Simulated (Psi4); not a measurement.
**KT2/6-311G(d,p) (density fitting) run of GaH3F− (SMILES [F][GaH3-])**

Aim: the energy difference between two shapes of GaH3F− at KT2/6-311G** (density fitting), from 2 runs. 

Program for the calculation: Psi4 1.11.

3 further runs of the same task are left out: 1 that didn't finish, 2 set aside as unsound or not needed.

## 1. The molecule

GaH3F−: 5 atoms, total charge -1, spin state singlet. SMILES: `[F][GaH3-]`. Geometry: a GFN2-xTB relaxation, a rough one for these elements and not checked as a minimum.

Bond lengths: F1–Ga2 1.781 Å, Ga2–H3 1.554 Å, Ga2–H4 1.555 Å, Ga2–H5 1.553 Å. Angles: F1–Ga2–H3 106.4°, F1–Ga2–H4 106.1°, F1–Ga2–H5 106.7°, H3–Ga2–H4 112.4°, H3–Ga2–H5 112.1°, H4–Ga2–H5 112.7°.

## 2. Energy and gradient at KT2/6-311G(d,p) (density fitting)

input.dat reads:

```
memory 1600 MB

molecule geom {
  -1 1
  F
  Ga 1 r2
  H 2 r3 1 a3
  H 2 r4 3 a4 1 d4
  H 2 r5 3 a5 4 d5

  r2 = 1.780503
  r3 = 1.55384
  a3 = 106.3791
  r4 = 1.554649
  a4 = 112.36857
  d4 = 115.67026
  r5 = 1.553287
  a5 = 112.10315
  d5 = 128.09979
}


gradient('kt2/6-311G**')
print_variables()
```

Command:

```console
psi4 -n 1 input.dat output.dat
```

output.dat:

```text
[...]
  Running in c1 symmetry.
[...]
  Nuclear repulsion =  120.551087384803196
[...]
  Multiplicity = 1
[...]
  Nalpha       = 22
  Nbeta        = 22
[...]
    Number of basis functions: 80
[...]
   @DF-RKS iter   1: -2033.02841540022450   -3.85658e-01   5.03738e-02 DIIS/ADIIS
[...]
   @DF-RKS iter  13: -2035.97702302151674    2.72848e-12   2.35651e-09 DIIS
[...]
    Orbital Energies [Eh]
    ---------------------
    Doubly Occupied:
       1A   -372.126611     2A    -45.341468     3A    -40.121157
       4A    -40.121147     5A    -40.121007     6A    -24.386168
       7A     -5.084969     8A     -3.385940     9A     -3.384583
      10A     -3.384556    11A     -0.806996    12A     -0.490085
      13A     -0.490046    14A     -0.486635    15A     -0.485337
      16A     -0.485295    17A     -0.202720    18A     -0.095744
      19A     -0.094308    20A     -0.094174    21A     -0.029865
      22A     -0.029447
[...]
  @DF-RKS Final Energy: -2035.97702302151674
   => Energetics <=
    Nuclear Repulsion Energy =            120.5510873848031963
    One-Electron Energy =               -3080.1264224778215066
    Two-Electron Energy =                1020.2594463062376917
    DFT Exchange-Correlation Energy =     -96.6611342347363518
    Empirical Dispersion Energy =           0.0000000000000000
    VV10 Nonlocal Energy =                  0.0000000000000000
    Total Energy =                      -2035.9770230215167430
[...]
 Multipole Moments:
 ------------------------------------------------------------------------------------
     Multipole            Electronic (a.u.)      Nuclear  (a.u.)        Total (a.u.)
 ------------------------------------------------------------------------------------
 L = 1.  Multiply by 2.5417464519 to convert [e a0] to [Debye]
 Dipole X            :          0.0094598           -0.0047808            0.0046790
 Dipole Y            :          0.0122085           -0.0073413            0.0048672
 Dipole Z            :         -1.2245056            1.2411407            0.0166351
 Magnitude           :                                                    0.0179530
[...]
  -Total Gradient:
     Atom            X                  Y                   Z
    ------   -----------------  -----------------  -----------------
       1       -0.000249323569    -0.000039696393     0.023043250591
       2        0.000486765997     0.000137548314    -0.009629710624
       3        0.000068697883     0.011865412288    -0.004440907308
       4        0.009919302786    -0.005852934263    -0.004507088233
       5       -0.010227427672    -0.006101716324    -0.004375599177
[...]
```

It took 6.6 s on 1 thread of AMD EPYC 7B13 (Zen 3), shared host; peak memory 0.42 GiB.

## 3. The distorted shape at the same level

job.in reads:

```
memory 1600 MB

molecule m {
  -1 1
  F     -0.530406    -0.353410     1.507160
  Ga    -0.009218     0.097523    -0.050426
  H     -0.837057     1.275703    -0.470714
  H     -0.131849    -1.213649    -0.976896
  H      1.500736     0.411491     0.074029
}

set globals {
  reference rks
}

gradient('kt2/6-311G**')
```

Command:

```console
psi4 -i job.in -o job.out -n 1
```

job.out:

```text
[...]
  Running in c1 symmetry.
[...]
  Nuclear repulsion =  124.493388493752732
[...]
  Multiplicity = 1
[...]
  Nalpha       = 22
  Nbeta        = 22
[...]
    Number of basis functions: 80
[...]
   @DF-RKS iter   1: -2033.01032661831255   -2.82886e-01   5.04638e-02 DIIS/ADIIS
[...]
   @DF-RKS iter  13: -2035.96872150802233    9.09495e-13   1.78141e-09 DIIS
[...]
    Orbital Energies [Eh]
    ---------------------
    Doubly Occupied:
       1A   -372.121253     2A    -45.336743     3A    -40.116701
       4A    -40.116334     5A    -40.115850     6A    -24.393346
       7A     -5.081362     8A     -3.382305     9A     -3.381316
      10A     -3.380907    11A     -0.825585    12A     -0.487969
      13A     -0.486672    14A     -0.483376    15A     -0.482655
      16A     -0.482145    17A     -0.205689    18A     -0.107174
      19A     -0.104345    20A     -0.099738    21A     -0.031634
      22A     -0.020973
[...]
  @DF-RKS Final Energy: -2035.96872150802233
   => Energetics <=
    Nuclear Repulsion Energy =            124.4933884937527324
    One-Electron Energy =               -3087.9848280551677817
    Two-Electron Energy =                1024.2102603102803187
    DFT Exchange-Correlation Energy =     -96.6875422568876104
    Empirical Dispersion Energy =           0.0000000000000000
    VV10 Nonlocal Energy =                  0.0000000000000000
    Total Energy =                      -2035.9687215080223268
[...]
 Multipole Moments:
 ------------------------------------------------------------------------------------
     Multipole            Electronic (a.u.)      Nuclear  (a.u.)        Total (a.u.)
 ------------------------------------------------------------------------------------
 L = 1.  Multiply by 2.5417464519 to convert [e a0] to [Debye]
 Dipole X            :         -0.6844604            0.5362007           -0.1482596
 Dipole Y            :         -0.0307734            0.1640830            0.1333096
 Dipole Z            :          1.2826651           -1.1575453            0.1251198
 Magnitude           :                                                    0.2353876
[...]
  -Total Gradient:
     Atom            X                  Y                   Z
    ------   -----------------  -----------------  -----------------
       1        0.021533496658     0.017584518571    -0.060735162365
       2       -0.024495559436     0.010110821046     0.048723132292
       3        0.015776334584    -0.021405757213     0.010166746386
       4        0.002876834630    -0.000643662065     0.002279495793
       5       -0.015705183505    -0.005620212221    -0.000437319031
[...]
```

It took 6.6 s on 1 thread of AMD EPYC 7B13 (Zen 3), shared host; peak memory 0.42 GiB.

## 4. What came out

At KT2/6-311G** (density fitting):

| quantity | value |
| --- | --- |
| first shape: total energy | -2035.97702 Eh |
| first shape: HOMO energy | -0.80 eV |
| first shape: LUMO energy | 4.58 eV |
| first shape: HOMO–LUMO gap (to an unbound level, set by the basis) | 5.38 eV |
| first shape: largest force on an atom | 1.185 eV/Å |
| distorted shape: total energy | -2035.96872 Eh |
| distorted shape: HOMO energy | -0.57 eV |
| distorted shape: LUMO energy | 4.65 eV |
| distorted shape: HOMO–LUMO gap (to an unbound level, set by the basis) | 5.22 eV |
| distorted shape: largest force on an atom | 3.435 eV/Å |
| energy change with the atoms displaced | 0.226 eV |

**Reading.** With the atoms displaced the energy rises by 0.23 eV (21.8 kJ/mol). The first shape isn't relaxed at this level, so the change isn't measured from a minimum. The largest force (first shape) is 1.19 eV/Å: the shape isn't a stationary point for this species at this level.
